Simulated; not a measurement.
**Hf (bcc type): a single-point run**

The task is a single-point run on Hf (bcc type).

Computed with an electronic-structure code (DFT, LDA, all-electron PAW with datasets made for the crystal, scalar-relativistic, unless a step's input says otherwise).

1 further run of the same task is left out (it didn't finish). Runs told in other sessions of the task aren't counted.

### 1 Starting point

Symmetry: Im-3m, No. 229, cubic system. Conventional cell: a = 2.538 Å, b = 2.538 Å, c = 2.538 Å, α = 90.00°, β = 90.00°, γ = 90.00°. Hf (site symmetry m-3m) has 8 Hf at 2.20 Å in its first shell of neighbours.

Coordinates:

```xyz
1
Lattice="-1.2688 1.2688 1.2688 1.2688 -1.2688 1.2688 1.2688 1.2688 -1.2688" Properties=species:S:1:pos:R:3 pbc="T T T"
Hf    0.0000    0.0000    0.0000
```

### 2 The calculation

input.yaml reads:

```yaml
crystal:
  lattice:
    - [-1.2687822098, 1.2687822098, 1.2687822098]
    - [1.2687822098, -1.2687822098, 1.2687822098]
    - [1.2687822098, 1.2687822098, -1.2687822098]
  atoms:
    - { symbol: Hf, position: [0.0, 0.0, 0.0] }
kpoints:
  mp_grid: { grid: [17, 17, 17] }
scf:
  occupations: { method: fermi_dirac, width: 0.08 }
  mixing: { algorithm: anderson, beta: 0.005, ndim: 1 }
  max_iter: 60
hamiltonian:
  xc: lda
  pseudopotentials: { kind: all_electron, datasets: crystal }
output:
  forces: true
  stress: true
  eigenvalues: true
```

On the command line:

```sh
dft run input.yaml --threads 1 --pin off --max-ram 2048MiB --backend cpu --events-out ev --progress --plain --runs-dir out
```

What it wrote:

```text
hamiltonian.pseudopotentials.datasets: crystal makes datasets for this crystal and solves the spheres of its atoms anew in each pass: cutoff 560.0 eV, the density's 2240.0 eV; for an error of 0.50 meV an atom under PBE, 0.5 meV for the cell; an energy difference from a run of another recipe may be off by several times the error for the cell, under r2SCAN by more, where some 0.1 meV an atom stays at smaller errors; Hf in spheres of 1.095 Å, 26 of its electrons in bands
band count auto-derived: 18 (N_el = 26.0; filled up to band 13; 17 by the electrons, moments and atoms)
Engine: dft
Pseudopotentials: kind: all_electron
Pseudopotential: Hf, paw, valence charge 26, recommended cutoff 560 eV (normal), Koelling and Harmon's equation, gaussian nucleus
Functional definition: SPW92
  exchange = slater_x
  correlation = pw_c
Crystal: 1 atoms, lattice volume = 8.170 Å³
Basis set: ecut = 560 eV, 225 PW (Γ)
Bands: 18, of which v1, the nominal top of the filled ones, is band 13 counted from 1 (12 counted from 0)
Symmetry: 48 space group operations
Space group: Im-3m (ITA 229), of the structure as read, at distance tolerance 2.0e-5 Å
k-points: 165 of 4913
Non-local potential: Hf, projectors of the file, l = 0: 2, l = 1: 2, l = 2: 1, l = 3: 2
PAW form: soft (Blöchl's): semilocal exchange-correlation on the pseudo side does not see the compensation charge
PAW one-centre angular grid: Hf, 590 points (default); XC on its mesh's 1749 points in the sphere
Initial density: superposition of atomic densities (neutral atoms: chi_scale 0, normalization atom)
Initial wavefunctions: pseudopotential atomic-orbital guess
Functional: x = slater, c = lda
iter 1 solved again at ethr=3.87e-3 eV; its pass at ethr=1.00e-1 eV (dr2=1.01e0 eV) is discarded
SCF iter   1: F=—  HF=-409995.923423 eV  |F-HF|=—  |Δ(HF+E_count)|=         —  Δρ=1.51e-1  dr2=1.04e0  ethr=3.87e-3  ⟨swp⟩=2.0  Hψ=15003  notcnv=0
preconditioner: auto → none  [metal: Δε(μ)=0.085 eV  Ē_g=30.732 eV  σ=0.080 eV  W_gap=0.25  n_scr=0 (ndim 1)  ℏωp=66.2 eV  f_vac=0.000  D(μ)=0.36/eV (n_scr^D=0)]
SCF iter   2: F=—  HF=-409995.913308 eV  |F-HF|=—  |Δ(HF+E_count)|=   1.01e-2  Δρ=1.50e-1  dr2=1.03e0  ethr=3.87e-3  ⟨swp⟩=2.0  Hψ=5153  notcnv=0
SCF iter   3: F=—  HF=-409995.903183 eV  |F-HF|=—  |Δ(HF+E_count)|=   1.01e-2  Δρ=1.48e-1  dr2=1.00e0  ethr=3.87e-3  ⟨swp⟩=2.0  Hψ=5141  notcnv=0
SCF iter   4: F=—  HF=-409995.893289 eV  |F-HF|=—  |Δ(HF+E_count)|=   9.89e-3  Δρ=1.46e-1  dr2=9.82e-1  ethr=3.86e-3  ⟨swp⟩=2.0  Hψ=5151  notcnv=0  defer=1
SCF iter   5: F=—  HF=-409995.883622 eV  |F-HF|=—  |Δ(HF+E_count)|=   9.67e-3  Δρ=1.45e-1  dr2=9.61e-1  ethr=3.78e-3  ⟨swp⟩=2.0  Hψ=5142  notcnv=0
SCF iter   6: F=—  HF=-409995.874176 eV  |F-HF|=—  |Δ(HF+E_count)|=   9.45e-3  Δρ=1.43e-1  dr2=9.41e-1  ethr=3.70e-3  ⟨swp⟩=2.0  Hψ=5146  notcnv=0
SCF iter   7: F=—  HF=-409995.864945 eV  |F-HF|=—  |Δ(HF+E_count)|=   9.23e-3  Δρ=1.42e-1  dr2=9.21e-1  ethr=3.62e-3  ⟨swp⟩=2.0  Hψ=5138  notcnv=0
SCF iter   8: F=—  HF=-409995.855925 eV  |F-HF|=—  |Δ(HF+E_count)|=   9.02e-3  Δρ=1.40e-1  dr2=9.01e-1  ethr=3.54e-3  ⟨swp⟩=2.0  Hψ=5146  notcnv=0
SCF iter   9: F=—  HF=-409995.847108 eV  |F-HF|=—  |Δ(HF+E_count)|=   8.82e-3  Δρ=1.39e-1  dr2=8.82e-1  ethr=3.47e-3  ⟨swp⟩=2.0  Hψ=5140  notcnv=0
[... 41 lines left out ...]
SCF iter  51: F=—  HF=-409995.608767 eV  |F-HF|=—  |Δ(HF+E_count)|=   3.54e-3  Δρ=9.06e-2  dr2=3.69e-1  ethr=1.45e-3  ⟨swp⟩=2.0  Hψ=5177  notcnv=0
SCF iter  52: F=—  HF=-409995.605304 eV  |F-HF|=—  |Δ(HF+E_count)|=   3.46e-3  Δρ=8.97e-2  dr2=3.61e-1  ethr=1.42e-3  ⟨swp⟩=2.0  Hψ=5149  notcnv=0
SCF iter  53: F=—  HF=-409995.601912 eV  |F-HF|=—  |Δ(HF+E_count)|=   3.39e-3  Δρ=8.88e-2  dr2=3.54e-1  ethr=1.39e-3  ⟨swp⟩=2.0  Hψ=5164  notcnv=0
SCF iter  54: F=—  HF=-409995.598589 eV  |F-HF|=—  |Δ(HF+E_count)|=   3.32e-3  Δρ=8.80e-2  dr2=3.47e-1  ethr=1.36e-3  ⟨swp⟩=2.0  Hψ=5184  notcnv=0
SCF iter  55: F=—  HF=-409995.595334 eV  |F-HF|=—  |Δ(HF+E_count)|=   3.25e-3  Δρ=8.71e-2  dr2=3.40e-1  ethr=1.33e-3  ⟨swp⟩=2.0  Hψ=5191  notcnv=0
SCF iter  56: F=—  HF=-409995.592146 eV  |F-HF|=—  |Δ(HF+E_count)|=   3.19e-3  Δρ=8.63e-2  dr2=3.33e-1  ethr=1.31e-3  ⟨swp⟩=2.0  Hψ=5184  notcnv=0
SCF iter  57: F=—  HF=-409995.589023 eV  |F-HF|=—  |Δ(HF+E_count)|=   3.12e-3  Δρ=8.54e-2  dr2=3.27e-1  ethr=1.28e-3  ⟨swp⟩=2.0  Hψ=5172  notcnv=0
SCF iter  58: F=—  HF=-409995.585963 eV  |F-HF|=—  |Δ(HF+E_count)|=   3.06e-3  Δρ=8.46e-2  dr2=3.20e-1  ethr=1.26e-3  ⟨swp⟩=2.0  Hψ=5171  notcnv=0
SCF iter  59: F=—  HF=-409995.582965 eV  |F-HF|=—  |Δ(HF+E_count)|=   3.00e-3  Δρ=8.38e-2  dr2=3.14e-1  ethr=1.23e-3  ⟨swp⟩=2.0  Hψ=5202  notcnv=0
SCF iter  60: F=—  HF=-409995.580028 eV  |F-HF|=—  |Δ(HF+E_count)|=   2.94e-3  Δρ=8.29e-2  dr2=3.08e-1  ethr=1.21e-3  ⟨swp⟩=2.0  Hψ=5173  notcnv=0
Error: did not converge after 60 iterations: onsite_residual = 1.86e0 (threshold 3.12e-8), under the density mixer `anderson`; raise `scf.max_iter`, which need not help a stalled SCF, or adjust the mixing (`scf.mixing`) or, under a smearing, its width (`scf.occupations.width`, in either direction: another width is another result); this SCF holds its density and magnetisation to the symmetry operations that it keeps, and cannot end on a state that breaks one of them: if the state sought breaks one, re-run with `crystal.symmetry.detect: false`, without `crystal.symmetry.time_reversal: true`, on a non-collinear deck whose state breaks time reversal, with `crystal.symmetry.time_reversal: false` beside it (there exact exchange or a DFT+U term alone can polarise the run; a magnetic state wants starting moments), where the deck allows it (that run may end on another state, and need not converge either)
```

Run time: 25 s. Hardware: 1 thread of Intel Xeon Platinum 8488C (Sapphire Rapids), shared host; peak memory 0.4 GiB.

Residual by cycle. The quantity is the density residual dr2, in eV.

| cycle | residual |
| --- | --- |
| 1 | 1.04 |
| 6 | 0.941 |
| 12 | 0.827 |
| 17 | 0.744 |
| 22 | 0.67 |
| 28 | 0.591 |
| 33 | 0.533 |
| 39 | 0.471 |
| 44 | 0.425 |
| 49 | 0.384 |
| 55 | 0.34 |
| 60 | 0.308 |

### 3 Reading the log

The SCF did not converge in 60 cycles. The density residual dr2 creeps down, from 1.04 to 0.308 eV (threshold 3.1e-8), too slowly to finish within the cap. The test that failed last is that of the onsite residual, at 1.86. Nothing that it prints is a result.

The suspect setting: scf.mixing.algorithm is anderson; scf.mixing.beta is 0.005; scf.mixing.ndim is 1. With this much damping each cycle removes only a tiny part of the error. Several mixing settings were changed at once, so this run can't tell how much each is to blame.

What to do: delete scf.mixing.algorithm, scf.mixing.beta and scf.mixing.ndim (the default then holds).

### 4 The mended run

Other changes include scf.max_iter.

input.yaml: that of step 2 with these lines changed.

```diff
@@ -11,4 +11,2 @@
   occupations: { method: fermi_dirac, width: 0.08 }
-  mixing: { algorithm: anderson, beta: 0.005, ndim: 1 }
-  max_iter: 60
 hamiltonian:
```

On the command line:

```sh
dft run input.yaml --threads 1 --pin off --max-ram 2048MiB --backend cpu --events-out ev --progress --plain --runs-dir out
```

Excerpt of the output:

```text
[...]
Basis set: ecut = 560 eV, 225 PW (Γ)
[...]
k-points: 165 of 4913
[...]
SCF iter   1: F=—  HF=-409995.923423 eV  |F-HF|=—  |Δ(HF+E_count)|=         —  Δρ=1.51e-1  dr2=1.04e0  ethr=3.87e-3  ⟨swp⟩=2.0  Hψ=15003  notcnv=0
preconditioner: auto → none  [metal: Δε(μ)=0.085 eV  Ē_g=30.732 eV  σ=0.080 eV  W_gap=0.25  n_scr=0 (ndim 8)  ℏωp=66.2 eV  f_vac=0.000  D(μ)=0.36/eV (n_scr^D=0)]
[...]
SCF iter   2: F=—  HF=-409995.466995 eV  |F-HF|=—  |Δ(HF+E_count)|=   4.56e-1  Δρ=1.27e-2  dr2=5.93e-3  ethr=2.28e-5  ⟨swp⟩=2.0  Hψ=13684  notcnv=0  defer=2
[...]
SCF iter   7: F=—  HF=-409995.438117 eV  |F-HF|=—  |Δ(HF+E_count)|=   2.18e-6  Δρ=1.64e-4  dr2=1.09e-6  ethr=2.75e-9  ⟨swp⟩=3.0  Hψ=6636  notcnv=0
SCF iter   8: F=-409995.438116 eV  HF=-409995.438116 eV  |F-HF|=4.66e-10  |Δ(HF+E_count)|=   1.41e-6  Δρ=1.55e-6  dr2=1.80e-11  ethr=2.75e-9  ⟨swp⟩=3.0  Hψ=7292  notcnv=0
[...]
SCF converged after 8 iterations
Free energy (F): -409995.438112 eV
[...]
E sigma→0 (E₀):  -409995.434394 eV
[...]
Fermi energy:    55.838937 eV
[...]
  P = ⅓ Tr σ = 609.2156 GPa (6092.156 kbar)
[...]
```

Wall time 12 s (1 thread of Intel Xeon Platinum 8488C (Sapphire Rapids), shared host); peak memory 0.58 GiB.

Residuals of both tries. The quantity is the density residual dr2, in eV.

| cycle | first try | second try |
| --- | --- | --- |
| 1 | 1.04 | 1.04 |
| 6 | 0.941 | 7.1e-7 |
| 12 | 0.827 | - |
| 17 | 0.744 | - |
| 22 | 0.67 | - |
| 28 | 0.591 | - |
| 33 | 0.533 | - |
| 39 | 0.471 | - |
| 44 | 0.425 | - |
| 49 | 0.384 | - |
| 55 | 0.34 | - |
| 60 | 0.308 | - |

### 5 Summary of results

| quantity | value |
| --- | --- |
| first try | not converged, 60 SCF cycles |
| cause | mixing too weak |
| second try | converged, 8 SCF cycles |
| total energy | -409995.4381 eV |
| pressure | 609.22 GPa |
| gap on the mesh | none (metal on this mesh) |
| largest force | 0.000 eV/Å |

The second try converges in 8 SCF cycles. The structure is not at rest: the sound run finds 609 GPa, so these are no properties of the relaxed crystal. 
